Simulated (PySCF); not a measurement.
# C5H4F2: core binding energies at several levels of theory

Aim: compute the core binding energies of C5H4F2 (`C=C1C=C1C(F)F`) at several levels, and see how far they spread and what each costs.

Computed with PySCF 2.14.0, with density-fitted response routines of our own, on a single molecule in the gas phase. Atoms are numbered from 0 throughout.

## (1) The molecule as given

11 atoms, charge 0, multiplicity 1; geometry from: GFN2-xTB. The atoms were then displaced at random by about 0.01 Å, so the start is not that level's minimum.

Bonds of the start (Å): C0–C1 1.30, C1–C2 1.45, C2–C3 1.35, C3–C4 1.44, C4–F5 1.36, C4–F6 1.35, C3–C1 1.50, C0–H7 1.04, C0–H8 1.11, C2–H9 1.06, C4–H10 1.12.

## (2) Optimising the geometry at PBE0-D3(BJ)/def2-SVP

Job settings and geometry (Å):

```
{"job": {"xc": "PBE0", "basis": "def2-SVP", "d3": "d3bj", "grid": 1, "shake": 0.01, "kind": "geom"}, "charge": 0, "multiplicity": 1}
C     -2.101000    -0.426690     0.288790
C     -1.003570     0.204270     0.009950
C     -0.226420     1.349460    -0.413800
C      0.488330     0.247050    -0.098610
C      1.739450    -0.457620     0.044390
F      2.779700     0.344310    -0.314600
F      1.813250    -1.555810    -0.734580
H     -2.125110    -1.420030     0.607280
H     -3.068440     0.107530     0.200990
H     -0.167370     2.363810    -0.709970
H      1.909300    -0.782120     1.104500
```

On the command line:

```sh
OMP_NUM_THREADS=1 python probes_run.py task.json out
```

This one command runs all jobs of the session in turn.

The program printed:

```text
step   0  E = -391.78438787  max force = 0.068497
step   1  E = -391.78522621  max force = 0.028362
step   2  E = -391.78887991  max force = 0.022608
step   3  E = -391.79192738  max force = 0.014985
step   4  E = -391.79253246  max force = 0.003265
step   5  E = -391.79265655  max force = 0.001537
step   6  E = -391.79268725  max force = 0.000963
step   7  E = -391.79270266  max force = 0.001054
step   8  E = -391.79271113  max force = 0.000600
step   9  E = -391.79271465  max force = 0.000302
optimisation converged
```

Run time: 81 s. Hardware: 1 thread of Arm Neoverse N1, shared host; peak memory 0.51 GiB.

Along the way:

| step | energy from step 0 (eV) | largest force component (eV/Å) |
| --- | --- | --- |
| 0 | 0.0000 | 3.5223 |
| 1 | -0.0228 | 1.4584 |
| 2 | -0.1222 | 1.1626 |
| 3 | -0.2052 | 0.7706 |
| 4 | -0.2216 | 0.1679 |
| 5 | -0.2250 | 0.0790 |
| 6 | -0.2258 | 0.0495 |
| 7 | -0.2263 | 0.0542 |
| 8 | -0.2265 | 0.0309 |
| 9 | -0.2266 | 0.0155 |

Close pairs (by a distance rule), those that changed most:

| bond | before (Å) | after (Å) | change (Å) |
| --- | --- | --- | --- |
| C1–C3 | 1.496 | 1.440 | -0.056 |
| C0–H7 | 1.043 | 1.091 | +0.048 |
| C3–C4 | 1.443 | 1.481 | +0.038 |
| C0–C1 | 1.296 | 1.330 | +0.034 |
| C2–C3 | 1.351 | 1.320 | -0.031 |
| C2–H9 | 1.058 | 1.088 | +0.030 |
| C0–H8 | 1.109 | 1.091 | -0.017 |
| C4–H10 | 1.122 | 1.106 | -0.016 |

The next job starts from the end point, and lists it.

| at the end point | value |
| --- | --- |
| point group (found at 0.08 Å tolerance) | C1 |
| rotational constants (GHz, main isotopes) | 5.736, 1.699, 1.368 |
| dipole moment (D) | 1.68 |

## (3) Core holes by ΔSCF: SCAN, X2C

Job settings and geometry (Å):

```
{"job": {"kind": "xps"}, "charge": 0, "multiplicity": 1}
C     -2.177718     0.068509     0.077730
C     -0.902628     0.408993    -0.086533
C      0.140725     1.344000    -0.422938
C      0.509821     0.128145    -0.064654
C      1.605277    -0.825110     0.224573
F      2.796769    -0.294074    -0.109288
F      1.428501    -1.957816    -0.484841
H     -2.449870    -0.937800     0.399823
H     -2.974950     0.788353    -0.114561
H      0.443163     2.342043    -0.733112
H      1.623881    -1.088358     1.298577
```

Method: delta-SCF UKS SCAN, pcX-2 on the ionised atom, pcseg-1 elsewhere, spin-free X2C.

The program printed:

```text
ground state, core basis on atom 0 (C), 149 functions
  cycle   1  E = -392.42700075  |g| = 7.23e-01
  cycle   2  E = -392.20808186  |g| = 1.25e+00
  cycle   3  E = -392.52248814  |g| = 2.07e-01
  cycle   4  E = -392.53303216  |g| = 7.65e-02
  cycle   5  E = -392.53430858  |g| = 2.79e-02
  cycle   6  E = -392.53449784  |g| = 8.29e-03
  cycle   7  E = -392.53450928  |g| = 5.36e-03
  cycle   8  E = -392.53451611  |g| = 1.04e-03
  cycle   9  E = -392.53451713  |g| = 4.28e-04
  E(ground) = -392.53722286 Eh
hole in C 1s of atom 0
  cycle   1  E = -381.30940911  |g| = 1.51e+00
  cycle   2  E = -380.52515559  |g| = 1.86e+00
  cycle   3  E = -381.78533559  |g| = 4.53e-01
  cycle   4  E = -381.84701257  |g| = 2.84e-01
  cycle   5  E = -381.88800789  |g| = 7.11e-02
  cycle   6  E = -381.88966862  |g| = 2.71e-02
  cycle   7  E = -381.88998705  |g| = 7.74e-03
  cycle   8  E = -381.89000747  |g| = 5.16e-03
  cycle   9  E = -381.89002279  |g| = 1.64e-03
  cycle  10  E = -381.89002537  |g| = 1.01e-03
  cycle  11  E = -381.89002598  |g| = 4.76e-04
  E(ion) = -381.89297529 Eh   <S^2> = 0.7741   hole on atom = 1.000   binding energy = 289.645 eV
ground state, core basis on atom 1 (C), 149 functions
  cycle   1  E = -392.53659493  |g| = 6.11e-02
  cycle   2  E = -392.53619781  |g| = 4.53e-02
  cycle   3  E = -392.53631048  |g| = 4.04e-02
  cycle   4  E = -392.53676288  |g| = 6.28e-03
  cycle   5  E = -392.53677149  |g| = 1.11e-03
  cycle   6  E = -392.53677042  |g| = 3.64e-04
  E(ground) = -392.54010515 Eh
hole in C 1s of atom 1
  cycle   1  E = -381.24459763  |g| = 1.52e+00
  cycle   2  E = -380.21471118  |g| = 2.07e+00
  cycle   3  E = -381.70927226  |g| = 5.02e-01
  cycle   4  E = -381.74837215  |g| = 3.64e-01
  cycle   5  E = -381.81768077  |g| = 1.17e-01
  cycle   6  E = -381.82509745  |g| = 3.09e-02
  cycle   7  E = -381.82572359  |g| = 2.03e-02
  cycle   8  E = -381.82609880  |g| = 1.09e-02
  cycle   9  E = -381.82634484  |g| = 8.38e-03
  cycle  10  E = -381.82645462  |g| = 7.34e-03
  cycle  11  E = -381.82651925  |g| = 2.34e-03
  cycle  12  E = -381.82652921  |g| = 6.93e-04
  cycle  13  E = -381.82653075  |g| = 4.59e-04
  E(ion) = -381.82865150 Eh   <S^2> = 0.8611   hole on atom = 1.000   binding energy = 291.474 eV
ground state, core basis on atom 2 (C), 149 functions
  cycle   1  E = -392.53590789  |g| = 5.89e-02
  cycle   2  E = -392.53562015  |g| = 3.94e-02
  cycle   3  E = -392.53552230  |g| = 4.34e-02
  cycle   4  E = -392.53600078  |g| = 6.96e-03
  cycle   5  E = -392.53601316  |g| = 8.30e-04
  cycle   6  E = -392.53601404  |g| = 3.96e-04
  E(ground) = -392.53927411 Eh
hole in C 1s of atom 2
  cycle   1  E = -381.22833680  |g| = 1.51e+00
  cycle   2  E = -379.79886082  |g| = 2.18e+00
  cycle   3  E = -381.58263870  |g| = 6.52e-01
  cycle   4  E = -381.66122480  |g| = 4.82e-01
  cycle   5  E = -381.80944301  |g| = 1.27e-01
  cycle   6  E = -381.81656605  |g| = 7.03e-02
  cycle   7  E = -381.81913335  |g| = 1.91e-02
  cycle   8  E = -381.81947525  |g| = 1.16e-02
  cycle   9  E = -381.81973883  |g| = 8.57e-03
  cycle  10  E = -381.81999481  |g| = 6.24e-03
  cycle  11  E = -381.82013552  |g| = 3.86e-03
  cycle  12  E = -381.82017683  |g| = 2.69e-03
  cycle  13  E = -381.82019102  |g| = 1.78e-03
  cycle  14  E = -381.82019367  |g| = 7.50e-04
  cycle  15  E = -381.82019446  |g| = 4.67e-04
  E(ion) = -381.82304742 Eh   <S^2> = 0.9555   hole on atom = 1.000   binding energy = 291.603 eV
ground state, core basis on atom 3 (C), 149 functions
  cycle   1  E = -392.53720319  |g| = 6.27e-02
  cycle   2  E = -392.53647024  |g| = 6.08e-02
  cycle   3  E = -392.53692624  |g| = 4.32e-02
  cycle   4  E = -392.53740317  |g| = 6.63e-03
  cycle   5  E = -392.53741180  |g| = 1.38e-03
  cycle   6  E = -392.53741129  |g| = 4.63e-04
  E(ground) = -392.54126654 Eh
hole in C 1s of atom 3
  cycle   1  E = -381.23075008  |g| = 1.52e+00
  cycle   2  E = -379.62367028  |g| = 2.31e+00
  cycle   3  E = -381.57919575  |g| = 6.74e-01
  cycle   4  E = -381.67041220  |g| = 4.77e-01
  cycle   5  E = -381.80939804  |g| = 1.23e-01
  cycle   6  E = -381.81675071  |g| = 6.93e-02
  cycle   7  E = -381.81901561  |g| = 1.76e-02
  cycle   8  E = -381.81937367  |g| = 1.12e-02
  cycle   9  E = -381.81966135  |g| = 9.16e-03
  cycle  10  E = -381.81987892  |g| = 5.69e-03
  cycle  11  E = -381.82002532  |g| = 3.99e-03
  cycle  12  E = -381.82006537  |g| = 2.31e-03
  cycle  13  E = -381.82007764  |g| = 2.14e-03
  cycle  14  E = -381.82008326  |g| = 8.59e-04
  cycle  15  E = -381.82008350  |g| = 4.07e-04
  E(ion) = -381.82312216 Eh   <S^2> = 0.9501   hole on atom = 1.000   binding energy = 291.656 eV
ground state, core basis on atom 4 (C), 149 functions
  cycle   1  E = -392.54165163  |g| = 6.15e-02
  cycle   2  E = -392.54121451  |g| = 5.01e-02
  cycle   3  E = -392.54131058  |g| = 4.47e-02
  cycle   4  E = -392.54179606  |g| = 6.63e-03
  cycle   5  E = -392.54180627  |g| = 1.30e-03
  cycle   6  E = -392.54180624  |g| = 3.14e-04
  E(ground) = -392.54394182 Eh
hole in C 1s of atom 4
  cycle   1  E = -381.10319168  |g| = 1.50e+00
  cycle   2  E = -373.45993735  |g| = 3.65e+00
  cycle   3  E = -381.04943086  |g| = 1.08e+00
  cycle   4  E = -381.54969311  |g| = 5.22e-01
  cycle   5  E = -381.63740040  |g| = 1.72e-01
  cycle   6  E = -381.64329295  |g| = 1.21e-01
  cycle   7  E = -381.65100395  |g| = 3.08e-02
  cycle   8  E = -381.65140756  |g| = 1.21e-02
  cycle   9  E = -381.65145875  |g| = 7.00e-03
  cycle  10  E = -381.65148205  |g| = 2.21e-03
  cycle  11  E = -381.65148720  |g| = 1.48e-03
  cycle  12  E = -381.65148983  |g| = 7.82e-04
  cycle  13  E = -381.65149054  |g| = 5.53e-04
  cycle  14  E = -381.65149199  |g| = 4.45e-04
  E(ion) = -381.65522495 Eh   <S^2> = 0.7738   hole on atom = 1.000   binding energy = 296.297 eV
ground state, core basis on atom 5 (F), 149 functions
  cycle   1  E = -392.57746847  |g| = 1.16e-01
  cycle   2  E = -392.57722026  |g| = 5.43e-02
  cycle   3  E = -392.57706118  |g| = 6.33e-02
  cycle   4  E = -392.57760814  |g| = 8.37e-03
  cycle   5  E = -392.57762416  |g| = 1.63e-03
  cycle   6  E = -392.57762578  |g| = 4.14e-04
  E(ground) = -392.58277689 Eh
hole in F 1s of atom 5
  cycle   1  E = -366.19265617  |g| = 2.58e+00
  cycle   2  E = -364.51669210  |g| = 2.61e+00
  cycle   3  E = -366.19465676  |g| = 1.26e+00
  cycle   4  E = -366.98457764  |g| = 4.76e-01
  cycle   5  E = -367.02642708  |g| = 3.19e-01
  cycle   6  E = -367.07731913  |g| = 1.14e-01
  cycle   7  E = -367.08347635  |g| = 3.21e-02
  cycle   8  E = -367.08392529  |g| = 9.37e-03
  cycle   9  E = -367.08395499  |g| = 5.63e-03
  cycle  10  E = -367.08396656  |g| = 1.14e-03
  cycle  11  E = -367.08396628  |g| = 8.60e-04
  cycle  12  E = -367.08396624  |g| = 2.57e-04
  E(ion) = -367.09565077 Eh   <S^2> = 0.7572   hole on atom = 1.000   binding energy = 693.540 eV
```

It took 68 s on 1 thread of Arm Neoverse N1, shared host; peak memory 0.53 GiB.

Binding energies by hole, beside the orbital energy of the ground state; the difference holds orbital relaxation and, for a density functional, its self-interaction error:

| hole | stands for | environment | ΔSCF (eV) | −ε (eV) | ⟨S²⟩ |
| --- | --- | --- | --- | --- | --- |
| C1s on C0 | C0 | terminal =CH2 carbon | 289.64 | 273.1 | 0.774 |
| C1s on C1 | C1 | fully substituted alkene carbon | 291.47 (doubtful) | 274.9 | 0.861 |
| C1s on C2 | C2 | alkene CH | 291.60 (doubtful) | 275.3 | 0.956 |
| C1s on C3 | C3 | fully substituted alkene carbon | 291.66 (doubtful) | 275.3 | 0.950 |
| C1s on C4 | C4 | allylic sp3 CH bonded to 2 F | 296.30 | 278.9 | 0.774 |
| F1s on F5 | F5, F6 | fluorine of a CF2 group | 693.54 | 667.6 | 0.757 |

Each hole run stands for the others of its class of like atoms.

Doubtful: the ion did not converge, its hole moved, or its ⟨S²⟩ is well above 0.75.

## (4) Core holes by ΔSCF: B3LYP, X2C

Same as in step 3 but for these lines:

```diff
@@ -1,2 +1,2 @@
-{"job": {"kind": "xps"}, "charge": 0, "multiplicity": 1}
+{"job": {"kind": "xps", "xc": "B3LYP"}, "charge": 0, "multiplicity": 1}
 C     -2.177718     0.068509     0.077730
```

With the program's defaults for keys left out, this is: delta-SCF UKS B3LYP, pcX-2 on the ionised atom, pcseg-1 elsewhere, spin-free X2C.

The program printed:

```text
ground state, core basis on atom 0 (C), 149 functions
  cycle   1  E = -392.57198832  |g| = 7.39e-01
  cycle   2  E = -392.40867295  |g| = 1.18e+00
  cycle   3  E = -392.67962744  |g| = 1.31e-01
  cycle   4  E = -392.68308461  |g| = 6.39e-02
  cycle   5  E = -392.68402823  |g| = 1.83e-02
  cycle   6  E = -392.68410645  |g| = 3.72e-03
  cycle   7  E = -392.68410871  |g| = 1.94e-03
  cycle   8  E = -392.68411107  |g| = 2.44e-04
  E(ground) = -392.68379576 Eh
hole in C 1s of atom 0
  cycle   1  E = -381.46250175  |g| = 1.51e+00
  cycle   2  E = -380.83133890  |g| = 1.80e+00
  cycle   3  E = -381.97135345  |g| = 3.62e-01
  cycle   4  E = -382.01157388  |g| = 2.15e-01
  cycle   5  E = -382.03449006  |g| = 4.47e-02
  cycle   6  E = -382.03521810  |g| = 1.35e-02
  cycle   7  E = -382.03530883  |g| = 3.23e-03
  cycle   8  E = -382.03531408  |g| = 2.03e-03
  cycle   9  E = -382.03531710  |g| = 7.40e-04
  cycle  10  E = -382.03531822  |g| = 3.85e-04
  E(ion) = -382.03504487 Eh   <S^2> = 0.7626   hole on atom = 1.000   binding energy = 289.767 eV
ground state, core basis on atom 1 (C), 149 functions
  cycle   1  E = -392.68585801  |g| = 4.53e-02
  cycle   2  E = -392.68570490  |g| = 3.28e-02
  cycle   3  E = -392.68585664  |g| = 2.14e-02
  cycle   4  E = -392.68596568  |g| = 3.88e-03
  cycle   5  E = -392.68596851  |g| = 4.82e-04
  E(ground) = -392.68577518 Eh
hole in C 1s of atom 1
  cycle   1  E = -381.39892472  |g| = 1.52e+00
  cycle   2  E = -380.57221291  |g| = 1.98e+00
  cycle   3  E = -381.90025968  |g| = 3.94e-01
  cycle   4  E = -381.93587837  |g| = 2.48e-01
  cycle   5  E = -381.96674558  |g| = 6.66e-02
  cycle   6  E = -381.96904835  |g| = 1.33e-02
  cycle   7  E = -381.96916049  |g| = 6.65e-03
  cycle   8  E = -381.96920175  |g| = 3.54e-03
  cycle   9  E = -381.96923634  |g| = 2.15e-03
  cycle  10  E = -381.96924964  |g| = 1.81e-03
  cycle  11  E = -381.96925454  |g| = 3.83e-04
  E(ion) = -381.96907635 Eh   <S^2> = 0.7810   hole on atom = 1.000   binding energy = 291.616 eV
ground state, core basis on atom 2 (C), 149 functions
  cycle   1  E = -392.68509389  |g| = 4.44e-02
  cycle   2  E = -392.68496204  |g| = 2.95e-02
  cycle   3  E = -392.68501237  |g| = 2.54e-02
  cycle   4  E = -392.68516550  |g| = 4.32e-03
  cycle   5  E = -392.68517112  |g| = 4.74e-04
  E(ground) = -392.68497560 Eh
hole in C 1s of atom 2
  cycle   1  E = -381.38185714  |g| = 1.52e+00
  cycle   2  E = -380.22084807  |g| = 2.09e+00
  cycle   3  E = -381.81215516  |g| = 5.30e-01
  cycle   4  E = -381.89203790  |g| = 3.43e-01
  cycle   5  E = -381.95780942  |g| = 8.80e-02
  cycle   6  E = -381.96121854  |g| = 2.79e-02
  cycle   7  E = -381.96167829  |g| = 7.69e-03
  cycle   8  E = -381.96175643  |g| = 4.58e-03
  cycle   9  E = -381.96180703  |g| = 2.99e-03
  cycle  10  E = -381.96185625  |g| = 1.86e-03
  cycle  11  E = -381.96186738  |g| = 7.26e-04
  cycle  12  E = -381.96186883  |g| = 4.93e-04
  E(ion) = -381.96165754 Eh   <S^2> = 0.8160   hole on atom = 1.000   binding energy = 291.796 eV
ground state, core basis on atom 3 (C), 149 functions
  cycle   1  E = -392.68644581  |g| = 4.55e-02
  cycle   2  E = -392.68615488  |g| = 4.07e-02
  cycle   3  E = -392.68639239  |g| = 2.58e-02
  cycle   4  E = -392.68655382  |g| = 1.75e-03
  cycle   5  E = -392.68655461  |g| = 2.55e-04
  E(ground) = -392.68640377 Eh
hole in C 1s of atom 3
  cycle   1  E = -381.38418518  |g| = 1.53e+00
  cycle   2  E = -380.08839460  |g| = 2.20e+00
  cycle   3  E = -381.80647311  |g| = 5.52e-01
  cycle   4  E = -381.89408368  |g| = 3.47e-01
  cycle   5  E = -381.95820609  |g| = 8.22e-02
  cycle   6  E = -381.96106658  |g| = 2.95e-02
  cycle   7  E = -381.96155759  |g| = 8.06e-03
  cycle   8  E = -381.96164229  |g| = 4.33e-03
  cycle   9  E = -381.96169035  |g| = 3.13e-03
  cycle  10  E = -381.96173668  |g| = 1.74e-03
  cycle  11  E = -381.96174927  |g| = 6.06e-04
  cycle  12  E = -381.96174983  |g| = 4.46e-04
  E(ion) = -381.96164229 Eh   <S^2> = 0.8137   hole on atom = 1.000   binding energy = 291.836 eV
ground state, core basis on atom 4 (C), 149 functions
  cycle   1  E = -392.69032335  |g| = 5.13e-02
  cycle   2  E = -392.69020039  |g| = 4.24e-02
  cycle   3  E = -392.69048027  |g| = 1.59e-02
  cycle   4  E = -392.69052047  |g| = 4.40e-03
  cycle   5  E = -392.69052304  |g| = 7.84e-04
  cycle   6  E = -392.69052584  |g| = 1.75e-04
  E(ground) = -392.69024596 Eh
hole in C 1s of atom 4
  cycle   1  E = -381.25583541  |g| = 1.51e+00
  cycle   2  E = -375.48779794  |g| = 3.52e+00
  cycle   3  E = -381.43888616  |g| = 8.32e-01
  cycle   4  E = -381.70942711  |g| = 4.75e-01
  cycle   5  E = -381.79002967  |g| = 1.24e-01
  cycle   6  E = -381.79428319  |g| = 8.13e-02
  cycle   7  E = -381.79756293  |g| = 1.53e-02
  cycle   8  E = -381.79765351  |g| = 5.22e-03
  cycle   9  E = -381.79766481  |g| = 2.91e-03
  cycle  10  E = -381.79766821  |g| = 1.03e-03
  cycle  11  E = -381.79766980  |g| = 6.09e-04
  cycle  12  E = -381.79766941  |g| = 2.70e-04
  E(ion) = -381.79741219 Eh   <S^2> = 0.7617   hole on atom = 1.000   binding energy = 296.409 eV
ground state, core basis on atom 5 (F), 149 functions
  cycle   1  E = -392.73286479  |g| = 8.45e-02
  cycle   2  E = -392.73260007  |g| = 5.62e-02
  cycle   3  E = -392.73281621  |g| = 3.96e-02
  cycle   4  E = -392.73304199  |g| = 6.34e-03
  cycle   5  E = -392.73305046  |g| = 6.91e-04
  cycle   6  E = -392.73304912  |g| = 2.39e-04
  E(ground) = -392.73298156 Eh
hole in F 1s of atom 5
  cycle   1  E = -366.35966658  |g| = 2.60e+00
  cycle   2  E = -364.77840865  |g| = 2.61e+00
  cycle   3  E = -366.51913912  |g| = 1.16e+00
  cycle   4  E = -367.19384953  |g| = 4.01e-01
  cycle   5  E = -367.22657301  |g| = 2.42e-01
  cycle   6  E = -367.25382578  |g| = 8.03e-02
  cycle   7  E = -367.25672415  |g| = 2.20e-02
  cycle   8  E = -367.25691870  |g| = 4.47e-03
  cycle   9  E = -367.25692824  |g| = 2.40e-03
  cycle  10  E = -367.25693001  |g| = 4.05e-04
  E(ion) = -367.25697205 Eh   <S^2> = 0.7550   hole on atom = 1.000   binding energy = 693.238 eV
```

Wall time 85 s (1 thread of Arm Neoverse N1, shared host); peak memory 0.56 GiB.

The holes in one table. −ε is the ground-state orbital energy:

| hole | stands for | environment | ΔSCF (eV) | −ε (eV) | ⟨S²⟩ |
| --- | --- | --- | --- | --- | --- |
| C1s on C0 | C0 | terminal =CH2 carbon | 289.77 | 276.4 | 0.763 |
| C1s on C1 | C1 | fully substituted alkene carbon | 291.62 | 278.2 | 0.781 |
| C1s on C2 | C2 | alkene CH | 291.80 | 278.7 | 0.816 |
| C1s on C3 | C3 | fully substituted alkene carbon | 291.84 | 278.6 | 0.814 |
| C1s on C4 | C4 | allylic sp3 CH bonded to 2 F | 296.41 | 282.3 | 0.762 |
| F1s on F5 | F5, F6 | fluorine of a CF2 group | 693.24 | 673.0 | 0.755 |

Each hole run stands for the others of its class of like atoms.

(Continued in part 2 of 4.)
